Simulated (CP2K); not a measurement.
# GFN1-xTB run of InHF2 (SMILES [F][InH][F])

What is the energy change on altering one bond length of InHF2 at GFN1-xTB? 

The calculation is run with CP2K 2026.2.

2 further runs of the same task are left out: 2 set aside as unsound or not needed.

## Step 1: The molecule

The species is InHF2 (4 atoms), meant as a singlet with charge 0. SMILES: `[F][InH][F]`. Geometry: relaxed at PBE0-D4/def2-TZVP.

Bond lengths: F1–In2 1.935 Å, In2–F3 1.935 Å, In2–H4 1.681 Å. Angles: F1–In2–F3 106.8°, F1–In2–H4 126.6°, F3–In2–H4 126.6°.

## Step 2: The energy at GFN1-xTB

job.inp

```
&FORCE_EVAL
   METHOD QUICKSTEP
   &DFT
      CHARGE 0
      MULTIPLICITY 1
      &QS
         METHOD XTB
         EPS_DEFAULT 1.0E-10
         &XTB
            GFN_TYPE 1
            CHECK_ATOMIC_CHARGES F
         &END XTB
      &END QS
      &POISSON
         PERIODIC NONE
         POISSON_SOLVER ANALYTIC
      &END POISSON
      &SCF
         SCF_GUESS ATOMIC
         EPS_SCF 1.0E-06
         MAX_SCF 30
         &OT ON
            MINIMIZER DIIS
            PRECONDITIONER FULL_ALL
         &END OT
         &OUTER_SCF
            EPS_SCF 1.0E-06
            MAX_SCF 8
         &END OUTER_SCF
      &END SCF
      &PRINT
         &MOMENTS
            PERIODIC F
            REFERENCE COM
            MAX_MOMENT 1
         &END MOMENTS
         &MO_CUBES
            NLUMO 5
            NHOMO -1
            WRITE_CUBE F
         &END MO_CUBES
         &HIRSHFELD OFF
         &END HIRSHFELD
      &END PRINT
   &END DFT
   &SUBSYS
      &CELL
         ABC [angstrom] 11 10.5 9.8
         PERIODIC NONE
      &END CELL
      &COORD
         F     -1.694300    -0.668800     0.241700
         In     0.043800     0.113800    -0.088400
         F      1.340800    -1.004700     0.811200
         H      0.365400     1.499400    -0.984800
      &END COORD
      &TOPOLOGY
         &CENTER_COORDINATES
         &END CENTER_COORDINATES
      &END TOPOLOGY
   &END SUBSYS
&END FORCE_EVAL
&GLOBAL
   PROJECT_NAME job
   RUN_TYPE ENERGY
   PRINT_LEVEL MEDIUM
&END GLOBAL
```

On the command line:

```console
$ OMP_NUM_THREADS=1 cp2k.psmp -i job.inp > job.out 2>&1
```

Output:

```text
CP2K| version string:                                       CP2K version 2026.2
[...]
 GLOBAL| Method name                                                        CP2K
[...]
 GLOBAL| Run type                                                         ENERGY
[...]
                             - Atoms:                                          4
[...]
                             - Spherical basis functions:                     19
[...]
 Number of electrons:                                                         18
[...]
     1 OT DIIS     0.15E+00    0.0     0.16849213       -12.2289615293 -1.22E+01
[...]
    15 OT DIIS     0.15E+00    0.0     0.00000024       -12.3806249296 -1.80E-11
  *** SCF run converged in    15 steps ***
[...]
 TB_DIPOLE| Moment [Debye]          0.89328432       3.85013757      -2.49046295
 TB_DIPOLE| Derivative [a.u.]       0.00000000       0.00000000       0.00000000
[...]
 ENERGY| Total FORCE_EVAL ( QS ) energy [hartree]            -12.380624929572335
[...]
```

Run time: 0.34 s. Hardware: 1 thread of Arm Neoverse V2, shared host.

## Step 3: The distorted shape, same level

job.inp

```
&GLOBAL
  PROJECT job
  RUN_TYPE ENERGY
  PRINT_LEVEL MEDIUM
&END GLOBAL

&FORCE_EVAL
  METHOD QS
  &DFT
    CHARGE 0
    MULTIPLICITY 1
    &QS
      METHOD XTB
      EPS_DEFAULT 1.0E-10
      &XTB
        GFN_TYPE 1
        CHECK_ATOMIC_CHARGES F
      &END XTB
    &END QS
    &POISSON
      PERIODIC NONE
      POISSON_SOLVER ANALYTIC
    &END POISSON
    &SCF
      SCF_GUESS ATOMIC
      EPS_SCF 1.0E-06
      MAX_SCF 30
      &OT ON
        MINIMIZER DIIS
        PRECONDITIONER FULL_ALL
      &END OT
      &OUTER_SCF
        EPS_SCF 1.0E-06
        MAX_SCF 8
      &END OUTER_SCF
    &END SCF
    &PRINT
      &MOMENTS
        PERIODIC F
        REFERENCE COM
        MAX_MOMENT 1
      &END MOMENTS
      &MO_CUBES
        NLUMO 5
        NHOMO -1
        WRITE_CUBE F
      &END MO_CUBES
      &HIRSHFELD OFF
      &END HIRSHFELD
    &END PRINT
  &END DFT
  &SUBSYS
    &CELL
      ABC [angstrom] 11 11.2 10.2
      PERIODIC NONE
    &END CELL
    &COORD
      F     -1.855103    -1.361613     0.689908
      In    -0.117003    -0.579013     0.359808
      F      1.179997    -1.697513     1.259408
      H      0.365400     1.499400    -0.984800
    &END COORD
    &TOPOLOGY
      &CENTER_COORDINATES
      &END CENTER_COORDINATES
    &END TOPOLOGY
  &END SUBSYS
&END FORCE_EVAL
```

On the command line:

```console
$ OMP_NUM_THREADS=1 cp2k.psmp -i job.inp > job.out 2>&1
```

Output:

```text
CP2K| version string:                                       CP2K version 2026.2
[...]
 GLOBAL| Method name                                                        CP2K
[...]
 GLOBAL| Run type                                                         ENERGY
[...]
                             - Atoms:                                          4
[...]
                             - Spherical basis functions:                     19
[...]
 Number of electrons:                                                         18
[...]
     1 OT DIIS     0.15E+00    0.0     0.18213856       -12.0901176034 -1.21E+01
[...]
    18 OT DIIS     0.15E+00    0.0     0.00000073       -12.3141008408 -6.82E-12
  *** SCF run converged in    18 steps ***
[...]
 TB_DIPOLE| Moment [Debye]          0.69630854       3.00122114      -1.94131855
 TB_DIPOLE| Derivative [a.u.]       0.00000000       0.00000000       0.00000000
[...]
 ENERGY| Total FORCE_EVAL ( QS ) energy [hartree]            -12.314100840780540
[...]
```

Run time: 0.36 s. Hardware: 1 thread of Arm Neoverse V2, shared host.

## Step 4: Results

At GFN1-xTB:

| quantity | value |
| --- | --- |
| first shape: total energy | -12.38062 Eh |
| first shape: dipole moment (from atomic charges alone) | 4.67 D |
| first shape: HOMO energy | -12.47 eV |
| first shape: dispersion energy | -1.35 kJ/mol |
| distorted shape: total energy | -12.31410 Eh |
| distorted shape: dipole moment (from atomic charges alone) | 3.64 D |
| distorted shape: HOMO energy | -12.50 eV |
| distorted shape: dispersion energy | -1.64 kJ/mol |
| energy change with the In2–H4 bond stretched from 1.681 to 2.522 Å | 1.810 eV |

With the In2–H4 bond stretched from 1.681 to 2.522 Å the energy rises by 1.81 eV (42 kcal/mol). The first shape isn't relaxed at this level, so the change isn't measured from a minimum. The dipole (first shape) comes from point charges on the atoms alone, without atomic dipoles, so it is partial. The dipole (distorted shape) comes from point charges on the atoms alone, without atomic dipoles, so it is partial.
